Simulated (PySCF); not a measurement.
# SnBr₄: NMR shieldings, spin-spin couplings, relativistic core levels

Aim: compute the NMR shieldings, spin-spin couplings, relativistic core levels of SnBr₄ (`[Br][Sn]([Br])([Br])[Br]`).

Programs: PySCF 2.14.0, with routines of our own; each step states its level. All values are computed. Atoms count from 0.

## Step 1: The system as given

5 atoms, charge 0, multiplicity 1; geometry from: GFN2-xTB.

## Step 2: Optimising the geometry at PBE0-D3(BJ)/def2-SVP

Job settings and geometry (Å):

```
{"job": {"xc": "PBE0", "basis": "def2-SVP", "d3": "d3bj", "grid": 1, "maxiter": 30, "shake": 0.01, "kind": "geom"}, "charge": 0, "multiplicity": 1}
Br    -0.903280     2.232970    -0.755490
Sn    -0.006860    -0.003580    -0.008110
Br    -1.768480    -1.822480    -0.397650
Br     0.610920     0.114680     2.472900
Br     2.101270    -0.555560    -1.349550
```

Command:

```bash
OMP_NUM_THREADS=1 python heavy_run.py task.json out
```

One launch serves the whole session: the jobs run in the order shown.

Log:

```text
step   0  E = -10508.68211306  max force = 0.019991
step   1  E = -10508.68849808  max force = 0.004062
step   2  E = -10508.68880549  max force = 0.002702
step   3  E = -10508.68885584  max force = 0.000633
step   4  E = -10508.68887500  max force = 0.000398
step   5  E = -10508.68889915  max force = 0.000710
step   6  E = -10508.68890008  max force = 0.001049
step   7  E = -10508.68888894  max force = 0.000451
step   8  E = -10508.68889558  max force = 0.000785
step   9  E = -10508.68889228  max force = 0.000683
step  10  E = -10508.68889398  max force = 0.000736
step  11  E = -10508.68889316  max force = 0.000699
step  12  E = -10508.68889275  max force = 0.000696
step  13  E = -10508.68889240  max force = 0.000681
step  14  E = -10508.68889205  max force = 0.000674
step  15  E = -10508.68889169  max force = 0.000660
step  16  E = -10508.68889134  max force = 0.000645
step  17  E = -10508.68889098  max force = 0.000646
step  18  E = -10508.68889062  max force = 0.000631
step  19  E = -10508.68889026  max force = 0.000625
step  20  E = -10508.68888989  max force = 0.000611
step  21  E = -10508.68888952  max force = 0.000596
step  22  E = -10508.68888915  max force = 0.000597
step  23  E = -10508.68888878  max force = 0.000583
step  24  E = -10508.68888840  max force = 0.000568
step  25  E = -10508.68888803  max force = 0.000568
step  26  E = -10508.68888765  max force = 0.000554
step  27  E = -10508.68888727  max force = 0.000540
step  28  E = -10508.68888689  max force = 0.000539
step  29  E = -10508.68888651  max force = 0.000526
step  30  E = -10508.68888612  max force = 0.000512
optimisation not converged
```

Wall time 8.8 min (1 thread of Arm Neoverse V2, shared host); peak memory 0.91 GiB.

The steps of the relaxation:

| step | energy from step 0 (eV) | largest force component (eV/Å) |
| --- | --- | --- |
| 0 | 0.0000 | 1.0280 |
| 1 | -0.1737 | 0.2089 |
| 2 | -0.1821 | 0.1389 |
| 3 | -0.1835 | 0.0326 |
| 4 | -0.1840 | 0.0205 |
| 5 | -0.1847 | 0.0365 |
| 6 | -0.1847 | 0.0539 |
| 7 | -0.1844 | 0.0232 |
| 8 | -0.1846 | 0.0404 |
| 9 | -0.1845 | 0.0351 |
| 10 | -0.1845 | 0.0378 |
| 11 | -0.1845 | 0.0359 |
| 12 | -0.1845 | 0.0358 |
| 13 | -0.1845 | 0.0350 |
| 14 | -0.1845 | 0.0347 |
| 15 | -0.1845 | 0.0339 |
| 16 | -0.1844 | 0.0332 |
| 17 | -0.1844 | 0.0332 |
| 18 | -0.1844 | 0.0324 |
| 19 | -0.1844 | 0.0321 |
| 20 | -0.1844 | 0.0314 |
| 21 | -0.1844 | 0.0306 |
| 22 | -0.1844 | 0.0307 |
| 23 | -0.1844 | 0.0300 |
| 24 | -0.1844 | 0.0292 |
| 25 | -0.1844 | 0.0292 |
| 26 | -0.1843 | 0.0285 |
| 27 | -0.1843 | 0.0278 |
| 28 | -0.1843 | 0.0277 |
| 29 | -0.1843 | 0.0270 |
| 30 | -0.1843 | 0.0263 |

Distances of close pairs at the start and the end, largest changes first:

| bond | before (Å) | after (Å) | change (Å) |
| --- | --- | --- | --- |
| Sn1–Br4 | 2.559 | 2.459 | -0.100 |
| Sn1–Br3 | 2.560 | 2.462 | -0.098 |
| Sn1–Br2 | 2.562 | 2.470 | -0.092 |
| Br0–Sn1 | 2.523 | 2.460 | -0.063 |

The next job starts from the end point, and lists it.

The optimisation stopped before it met its thresholds, so this geometry is not quite a stationary point, and what follows inherits that.

| at the end point | value |
| --- | --- |
| rotational constants (GHz, main isotopes) | 0.403, 0.397, 0.388 |
| dipole moment (D) | 0.13 |

## Step 3: NMR shieldings: PBE/pcJ-1 Br:dyall-v2z Sn:dyall-v2z, spin–orbit

Job settings and geometry (Å):

```
{"job": {"kind": "hnmr", "xc": "PBE", "basis": {"default": "pcJ-1", "Br": "dyall-v2z", "Sn": "dyall-v2z"}, "rel": "so"}, "charge": 0, "multiplicity": 1}
Br    -0.833469     2.202957    -0.669413
Sn    -0.015570    -0.019682    -0.004574
Br    -1.767620    -1.720106    -0.377480
Br     0.662574    -0.000264     2.362002
Br     1.987841    -0.496961    -1.348287
```

Level: PBE/pcJ-1 Br:dyall-v2z Sn:dyall-v2z GIAO NMR shielding, X2C with spin-orbit coupling, screened-nuclear two-electron part, Gaussian nuclei, gas phase.

Log:

```text
spin-free SCF
coarse grid: 37360 points
cycle   1  E = -16600.1850225224  dE = -6.475e-02  |g| = 6.480e-01  |ddm| = 2.704e+00
cycle   2  E = -16600.0706375823  dE =  1.144e-01  |g| = 8.131e-01  |ddm| = 1.526e+00
cycle   3  E = -16600.2063379073  dE = -1.357e-01  |g| = 3.389e-01  |ddm| = 1.302e+00
cycle   4  E = -16600.2270778844  dE = -2.074e-02  |g| = 6.106e-02  |ddm| = 3.063e-01
cycle   5  E = -16600.2273579816  dE = -2.801e-04  |g| = 8.475e-03  |ddm| = 3.360e-02
cycle   6  E = -16600.2273657340  dE = -7.752e-06  |g| = 4.178e-03  |ddm| = 1.322e-02
cycle   7  E = -16600.2273698683  dE = -4.134e-06  |g| = 1.025e-03  |ddm| = 5.185e-03
final grid: 66344 points
cycle   8  E = -16600.2289745938  dE = -5.529e-06  |g| = 6.008e-03  |ddm| = 4.067e-03
cycle   9  E = -16600.2289721219  dE =  2.472e-06  |g| = 3.956e-03  |ddm| = 7.299e-03
cycle  10  E = -16600.2289724455  dE = -3.236e-07  |g| = 3.844e-03  |ddm| = 9.396e-03
cycle  11  E = -16600.2289754298  dE = -2.984e-06  |g| = 2.290e-04  |ddm| = 4.445e-03
cycle  12  E = -16600.2289754374  dE = -7.632e-09  |g| = 3.845e-05  |ddm| = 2.526e-04
converged SCF energy = -16600.2289754374
two-component SCF
cycle   1  E = -16599.3128431239  dE = -1.660e+04  |FDS-SDF| = 1.072e+02
cycle   2  E = -16601.3805066213  dE = -2.068e+00  |FDS-SDF| = 6.103e-02
cycle   3  E = -16601.3804883157  dE =  1.831e-05  |FDS-SDF| = 1.919e-02
cycle   4  E = -16601.3804502245  dE =  3.809e-05  |FDS-SDF| = 1.988e-02
cycle   5  E = -16601.3805169924  dE = -6.677e-05  |FDS-SDF| = 4.141e-03
cycle   6  E = -16601.3805204564  dE = -3.464e-06  |FDS-SDF| = 5.576e-04
cycle   7  E = -16601.3805204707  dE = -1.431e-08  |FDS-SDF| = 4.966e-05
converged, E = -16601.3805204707

Field gradients (au) and densities at the nuclei (bohr^-3)
atom        Vxx        Vyy        Vzz        centre      nuclear mean
  0 Br    -2.9269    -2.9752     5.9021      40852.609      40792.675
  1 Sn    -0.0326    -0.0390     0.0716     188671.189     183582.537
  2 Br    -2.9741    -3.0121     5.9862      40852.642      40792.708
  3 Br    -2.9335    -2.9775     5.9110      40852.613      40792.679
  4 Br    -2.9099    -2.9687     5.8787      40852.598      40792.665
without picture change
  0 Br                           6.0956                     66307.593
  1 Sn                           0.0790                    400152.694
  2 Br                           6.1826                     66307.648
  3 Br                           6.1049                     66307.600
  4 Br                           6.0714                     66307.576

Core orbital energies (eV)
atom   shell        mean    spread
  0 Br 1s       -13301.454   0.000
  0 Br 2s        -1730.700   0.000
  0 Br 3s         -237.362   0.000
  0 Br 4s          -20.372   0.000
  0 Br 2p1/2     -1558.155   0.000
  0 Br 2p3/2     -1511.141   0.063
  0 Br 3p1/2      -177.461   0.000
  0 Br 3p3/2      -170.656   0.202
  0 Br 3d3/2       -66.849   0.208
  0 Br 3d5/2       -65.794   0.278
  1 Sn 1s       -28960.266   0.000
  1 Sn 2s        -4373.981   0.000
  1 Sn 3s         -845.893   0.000
  1 Sn 4s         -135.873   0.000
  1 Sn 5s          -17.683   0.000
  1 Sn 2p1/2     -4085.019   0.000
  1 Sn 2p3/2     -3855.822   0.001
  1 Sn 3p1/2      -728.771   0.000
  1 Sn 3p3/2      -686.768   0.002
  1 Sn 4p1/2       -96.966   0.000
  1 Sn 4p3/2       -89.410   0.002
  1 Sn 3d3/2      -479.968   0.002
  1 Sn 3d5/2      -471.433   0.003
  1 Sn 4d3/2       -28.706   0.002
  1 Sn 4d5/2       -27.672   0.081
  2 Br 1s       -13301.500   0.000
  2 Br 2s        -1730.744   0.000
  2 Br 3s         -237.405   0.000
  2 Br 4s          -20.395   0.000
  2 Br 2p1/2     -1558.199   0.000
  2 Br 2p3/2     -1511.185   0.064
  2 Br 3p1/2      -177.504   0.000
  2 Br 3p3/2      -170.699   0.205
  2 Br 3d3/2       -66.891   0.210
  2 Br 3d5/2       -65.837   0.282
  3 Br 1s       -13301.453   0.000
  3 Br 2s        -1730.700   0.000
  3 Br 3s         -237.362   0.000
  3 Br 4s          -20.369   0.000
  3 Br 2p1/2     -1558.154   0.000
  3 Br 2p3/2     -1511.141   0.063
  3 Br 3p1/2      -177.460   0.000
  3 Br 3p3/2      -170.655   0.203
  3 Br 3d3/2       -66.848   0.209
  3 Br 3d5/2       -65.794   0.279
  4 Br 1s       -13301.427   0.000
  4 Br 2s        -1730.673   0.000
  4 Br 3s         -237.336   0.000
  4 Br 4s          -20.350   0.000
  4 Br 2p1/2     -1558.128   0.000
  4 Br 2p3/2     -1511.114   0.063
  4 Br 3p1/2      -177.435   0.000
  4 Br 3p3/2      -170.629   0.202
  4 Br 3d3/2       -66.822   0.208
  4 Br 3d5/2       -65.768   0.278

Shielding tensors (ppm)
atom      isotropic    diamagn.    paramagn.     s11        s22        s33       span
  0 Br     2198.76     2987.70     -788.94    1789.26    1827.35    2979.66    1190.40
  1 Sn     4337.32     4731.94     -394.62    4300.39    4320.01    4391.56      91.17
  2 Br     2198.06     2987.60     -789.54    1786.43    1817.66    2990.09    1203.66
  3 Br     2196.84     2987.68     -790.85    1786.00    1823.51    2981.00    1195.00
  4 Br     2194.15     2987.71     -793.56    1785.53    1820.66    2976.26    1190.73
```

It took 3.7 min on 1 thread of Arm Neoverse V2, shared host; peak memory 2.1 GiB.

In short:

| quantity | value |
| --- | --- |
| energy from spin-orbit coupling | -1.1515 Eh |

## Step 4: Spin-spin couplings: PBE/pcJ-1 Br:dyall-v2z Sn:dyall-v2z, spin–orbit

Job settings and geometry (Å):

```
{"job": {"kind": "hj", "xc": "PBE", "basis": {"default": "pcJ-1", "Br": "dyall-v2z", "Sn": "dyall-v2z"}, "rel": "so", "atoms": [1, 0]}, "charge": 0, "multiplicity": 1}
Br    -0.833469     2.202957    -0.669413
Sn    -0.015570    -0.019682    -0.004574
Br    -1.767620    -1.720106    -0.377480
Br     0.662574    -0.000264     2.362002
Br     1.987841    -0.496961    -1.348287
```

With the program's defaults for keys left out, this is: PBE/pcJ-1 Br:dyall-v2z Sn:dyall-v2z indirect spin-spin coupling, X2C with spin-orbit coupling, screened-nuclear two-electron part, Gaussian nuclei, gas phase.

Log:

```text
spin-free SCF
coarse grid: 37360 points
cycle   1  E = -16600.1850225224  dE = -6.475e-02  |g| = 6.480e-01  |ddm| = 2.704e+00
cycle   2  E = -16600.0706375823  dE =  1.144e-01  |g| = 8.131e-01  |ddm| = 1.526e+00
cycle   3  E = -16600.2063379073  dE = -1.357e-01  |g| = 3.389e-01  |ddm| = 1.302e+00
cycle   4  E = -16600.2270778844  dE = -2.074e-02  |g| = 6.106e-02  |ddm| = 3.063e-01
cycle   5  E = -16600.2273579816  dE = -2.801e-04  |g| = 8.475e-03  |ddm| = 3.360e-02
cycle   6  E = -16600.2273657340  dE = -7.752e-06  |g| = 4.178e-03  |ddm| = 1.322e-02
cycle   7  E = -16600.2273698683  dE = -4.134e-06  |g| = 1.025e-03  |ddm| = 5.185e-03
final grid: 66344 points
cycle   8  E = -16600.2289745938  dE = -5.529e-06  |g| = 6.008e-03  |ddm| = 4.067e-03
cycle   9  E = -16600.2289721219  dE =  2.472e-06  |g| = 3.956e-03  |ddm| = 7.299e-03
cycle  10  E = -16600.2289724455  dE = -3.236e-07  |g| = 3.844e-03  |ddm| = 9.396e-03
cycle  11  E = -16600.2289754298  dE = -2.984e-06  |g| = 2.290e-04  |ddm| = 4.445e-03
cycle  12  E = -16600.2289754374  dE = -7.632e-09  |g| = 3.845e-05  |ddm| = 2.526e-04
converged SCF energy = -16600.2289754374
two-component SCF
cycle   1  E = -16599.3128431239  dE = -1.660e+04  |FDS-SDF| = 1.072e+02
cycle   2  E = -16601.3805066213  dE = -2.068e+00  |FDS-SDF| = 6.103e-02
cycle   3  E = -16601.3804883157  dE =  1.831e-05  |FDS-SDF| = 1.919e-02
cycle   4  E = -16601.3804502245  dE =  3.809e-05  |FDS-SDF| = 1.988e-02
cycle   5  E = -16601.3805169924  dE = -6.677e-05  |FDS-SDF| = 4.141e-03
cycle   6  E = -16601.3805204564  dE = -3.464e-06  |FDS-SDF| = 5.576e-04
cycle   7  E = -16601.3805204707  dE = -1.431e-08  |FDS-SDF| = 4.966e-05
converged, E = -16601.3805204707

Indirect spin-spin couplings
  i        j     bonds      J/Hz   K/1e19 T2/J   anisotropy/Hz
  1 119Sn   0  79Br   1     2140.08    -1889.84     -1609.0
  1 119Sn   2  79Br   1     2148.00    -1896.84     -1601.2
  1 119Sn   3  79Br   1     2133.73    -1884.23     -1604.2
  1 119Sn   4  79Br   1     2119.33    -1871.52     -1599.7
  0  79Br   2  79Br   2      -74.59      -98.25       276.0
  0  79Br   3  79Br   2      -73.29      -96.53       271.6
  0  79Br   4  79Br   2      -88.96     -117.18       318.4
```

It took 3.5 min on 1 thread of Arm Neoverse V2, shared host; peak memory 1.9 GiB.

From this job:

| quantity | value |
| --- | --- |
| energy from spin-orbit coupling | -1.1515 Eh |

## Step 5: Relativistic core levels: PBE/pcJ-1 Br:dyall-v2z Sn:dyall-v2z, spin–orbit

Job settings and geometry (Å):

```
{"job": {"kind": "hxps", "xc": "PBE", "basis": {"default": "pcJ-1", "Br": "dyall-v2z", "Sn": "dyall-v2z"}, "rel": "so", "holes": [[1, "3d"], [0, "3d"]]}, "charge": 0, "multiplicity": 1}
Br    -0.833469     2.202957    -0.669413
Sn    -0.015570    -0.019682    -0.004574
Br    -1.767620    -1.720106    -0.377480
Br     0.662574    -0.000264     2.362002
Br     1.987841    -0.496961    -1.348287
```

Level: PBE/pcJ-1 Br:dyall-v2z Sn:dyall-v2z core ionisation, delta-SCF with one localised hole, X2C with spin-orbit coupling, screened-nuclear two-electron part, Gaussian nuclei, gas phase.

Log:

```text
spin-free SCF
coarse grid: 37360 points
cycle   1  E = -16600.1850225224  dE = -6.475e-02  |g| = 6.480e-01  |ddm| = 2.704e+00
cycle   2  E = -16600.0706375823  dE =  1.144e-01  |g| = 8.131e-01  |ddm| = 1.526e+00
cycle   3  E = -16600.2063379073  dE = -1.357e-01  |g| = 3.389e-01  |ddm| = 1.302e+00
cycle   4  E = -16600.2270778844  dE = -2.074e-02  |g| = 6.106e-02  |ddm| = 3.063e-01
cycle   5  E = -16600.2273579816  dE = -2.801e-04  |g| = 8.475e-03  |ddm| = 3.360e-02
cycle   6  E = -16600.2273657340  dE = -7.752e-06  |g| = 4.178e-03  |ddm| = 1.322e-02
cycle   7  E = -16600.2273698683  dE = -4.134e-06  |g| = 1.025e-03  |ddm| = 5.185e-03
final grid: 66344 points
cycle   8  E = -16600.2289745938  dE = -5.529e-06  |g| = 6.008e-03  |ddm| = 4.067e-03
cycle   9  E = -16600.2289721219  dE =  2.472e-06  |g| = 3.956e-03  |ddm| = 7.299e-03
cycle  10  E = -16600.2289724455  dE = -3.236e-07  |g| = 3.844e-03  |ddm| = 9.396e-03
cycle  11  E = -16600.2289754298  dE = -2.984e-06  |g| = 2.290e-04  |ddm| = 4.445e-03
cycle  12  E = -16600.2289754374  dE = -7.632e-09  |g| = 3.845e-05  |ddm| = 2.526e-04
converged SCF energy = -16600.2289754374
two-component SCF
cycle   1  E = -16599.3128431239  dE = -1.660e+04  |FDS-SDF| = 1.072e+02
cycle   2  E = -16601.3805066213  dE = -2.068e+00  |FDS-SDF| = 6.103e-02
cycle   3  E = -16601.3804883157  dE =  1.831e-05  |FDS-SDF| = 1.919e-02
cycle   4  E = -16601.3804502245  dE =  3.809e-05  |FDS-SDF| = 1.988e-02
cycle   5  E = -16601.3805169924  dE = -6.677e-05  |FDS-SDF| = 4.141e-03
cycle   6  E = -16601.3805204564  dE = -3.464e-06  |FDS-SDF| = 5.576e-04
cycle   7  E = -16601.3805204707  dE = -1.431e-08  |FDS-SDF| = 4.966e-05
converged, E = -16601.3805204707

Field gradients (au) and densities at the nuclei (bohr^-3)
atom        Vxx        Vyy        Vzz        centre      nuclear mean
  0 Br    -2.9269    -2.9752     5.9021      40852.609      40792.675
  1 Sn    -0.0326    -0.0390     0.0716     188671.189     183582.537
  2 Br    -2.9741    -3.0121     5.9862      40852.642      40792.708
  3 Br    -2.9335    -2.9775     5.9110      40852.613      40792.679
  4 Br    -2.9099    -2.9687     5.8787      40852.598      40792.665
without picture change
  0 Br                           6.0956                     66307.593
  1 Sn                           0.0790                    400152.694
  2 Br                           6.1826                     66307.648
  3 Br                           6.1049                     66307.600
  4 Br                           6.0714                     66307.576

Core orbital energies (eV)
atom   shell        mean    spread
  0 Br 1s       -13301.454   0.000
  0 Br 2s        -1730.700   0.000
  0 Br 3s         -237.362   0.000
  0 Br 4s          -20.372   0.000
  0 Br 2p1/2     -1558.155   0.000
  0 Br 2p3/2     -1511.141   0.063
  0 Br 3p1/2      -177.461   0.000
  0 Br 3p3/2      -170.656   0.202
  0 Br 3d3/2       -66.849   0.208
  0 Br 3d5/2       -65.794   0.278
  1 Sn 1s       -28960.266   0.000
  1 Sn 2s        -4373.981   0.000
  1 Sn 3s         -845.893   0.000
  1 Sn 4s         -135.873   0.000
  1 Sn 5s          -17.683   0.000
  1 Sn 2p1/2     -4085.019   0.000
  1 Sn 2p3/2     -3855.822   0.001
  1 Sn 3p1/2      -728.771   0.000
  1 Sn 3p3/2      -686.768   0.002
  1 Sn 4p1/2       -96.966   0.000
  1 Sn 4p3/2       -89.410   0.002
  1 Sn 3d3/2      -479.968   0.002
  1 Sn 3d5/2      -471.433   0.003
  1 Sn 4d3/2       -28.706   0.002
  1 Sn 4d5/2       -27.672   0.081
  2 Br 1s       -13301.500   0.000
  2 Br 2s        -1730.744   0.000
  2 Br 3s         -237.405   0.000
  2 Br 4s          -20.395   0.000
  2 Br 2p1/2     -1558.199   0.000
  2 Br 2p3/2     -1511.185   0.064
  2 Br 3p1/2      -177.504   0.000
  2 Br 3p3/2      -170.699   0.205
  2 Br 3d3/2       -66.891   0.210
  2 Br 3d5/2       -65.837   0.282
  3 Br 1s       -13301.453   0.000
  3 Br 2s        -1730.700   0.000
  3 Br 3s         -237.362   0.000
  3 Br 4s          -20.369   0.000
  3 Br 2p1/2     -1558.154   0.000
  3 Br 2p3/2     -1511.141   0.063
  3 Br 3p1/2      -177.460   0.000
  3 Br 3p3/2      -170.655   0.203
  3 Br 3d3/2       -66.848   0.209
  3 Br 3d5/2       -65.794   0.279
  4 Br 1s       -13301.427   0.000
  4 Br 2s        -1730.673   0.000
  4 Br 3s         -237.336   0.000
  4 Br 4s          -20.350   0.000
  4 Br 2p1/2     -1558.128   0.000
  4 Br 2p3/2     -1511.114   0.063
  4 Br 3p1/2      -177.435   0.000
  4 Br 3p3/2      -170.629   0.202
  4 Br 3d3/2       -66.822   0.208
  4 Br 3d5/2       -65.768   0.278

hole in 3d5/2 of atom 1
cycle   1  E = -16582.6421964195  dE = -1.658e+04  |FDS-SDF| = 4.428e+00
cycle   2  E = -16581.2959045378  dE =  1.346e+00  |FDS-SDF| = 4.927e+00
cycle   3  E = -16582.7503270048  dE = -1.454e+00  |FDS-SDF| = 1.412e+00
cycle   4  E = -16583.2931810723  dE = -5.429e-01  |FDS-SDF| = 4.285e-01
cycle   5  E = -16583.3342509837  dE = -4.107e-02  |FDS-SDF| = 1.082e-01
cycle   6  E = -16583.3358948203  dE = -1.644e-03  |FDS-SDF| = 1.371e-02
cycle   7  E = -16583.3358705303  dE =  2.429e-05  |FDS-SDF| = 1.314e-02
cycle   8  E = -16583.3359135472  dE = -4.302e-05  |FDS-SDF| = 3.744e-03
cycle   9  E = -16583.3359172244  dE = -3.677e-06  |FDS-SDF| = 4.623e-04
cycle  10  E = -16583.3359172558  dE = -3.140e-08  |FDS-SDF| = 9.286e-05
converged, E = -16583.3359172558
hole in 3d5/2 of atom 0
cycle   1  E = -16598.2010118651  dE = -1.660e+04  |FDS-SDF| = 2.219e+00
cycle   2  E = -16597.8774415729  dE =  3.236e-01  |FDS-SDF| = 2.862e+00
cycle   3  E = -16598.5194391683  dE = -6.420e-01  |FDS-SDF| = 5.421e-01
cycle   4  E = -16598.5627439684  dE = -4.330e-02  |FDS-SDF| = 3.683e-01
cycle   5  E = -16598.5915908574  dE = -2.885e-02  |FDS-SDF| = 4.963e-02
cycle   6  E = -16598.5921694220  dE = -5.786e-04  |FDS-SDF| = 1.426e-02
cycle   7  E = -16598.5921953523  dE = -2.593e-05  |FDS-SDF| = 4.581e-03
cycle   8  E = -16598.5921986973  dE = -3.345e-06  |FDS-SDF| = 2.572e-03
cycle   9  E = -16598.5922003555  dE = -1.658e-06  |FDS-SDF| = 4.340e-04
cycle  10  E = -16598.5922004030  dE = -4.752e-08  |FDS-SDF| = 7.451e-05
converged, E = -16598.5922004030

Core binding energies (eV)
atom   line    delta-SCF   -orbital   splitting
  1 Sn 3d5/2     491.019     471.43     8.535
  0 Br 3d5/2      75.833      65.79     1.054
```

Wall time 2.5 min (1 thread of Arm Neoverse V2, shared host); peak memory 2.1 GiB.

From this job:

| quantity | value |
| --- | --- |
| energy from spin-orbit coupling | -1.1515 Eh |

## Step 6: Summary of results

```
                                                                                 quantity                                                           value
                                                     rotational constants (main isotopes)                                            0.40, 0.40, 0.39 GHz
energy from spin-orbit coupling (step 3, PBE/pcJ-1 Br:dyall-v2z Sn:dyall-v2z, spin–orbit)                                                      -1.1515 Eh
                     shieldings (step 3, PBE/pcJ-1 Br:dyall-v2z Sn:dyall-v2z, spin–orbit)  Br0 2198.8, Sn1 4337.3, Br2 2198.1, Br3 2196.8, Br4 2194.2 ppm
energy from spin-orbit coupling (step 4, PBE/pcJ-1 Br:dyall-v2z Sn:dyall-v2z, spin–orbit)                                                      -1.1515 Eh
       largest reduced coupling (step 4, PBE/pcJ-1 Br:dyall-v2z Sn:dyall-v2z, spin–orbit)                     Sn1–Br2: J = 2148.0 Hz, K = -1897·10¹⁹ T²/J
       Sn1 3d5/2 binding energy (step 5, PBE/pcJ-1 Br:dyall-v2z Sn:dyall-v2z, spin–orbit)                                        491.0 eV, 3d3/2 499.6 eV
       Br0 3d5/2 binding energy (step 5, PBE/pcJ-1 Br:dyall-v2z Sn:dyall-v2z, spin–orbit)                                          75.8 eV, 3d3/2 76.9 eV
energy from spin-orbit coupling (step 5, PBE/pcJ-1 Br:dyall-v2z Sn:dyall-v2z, spin–orbit)                                                      -1.1515 Eh
```

What this shows: The optimisation took 30 steps and gained 0.184 eV; among the close pairs (by a distance rule), Sn1–Br4 changed most, from 2.559 to 2.459 Å.
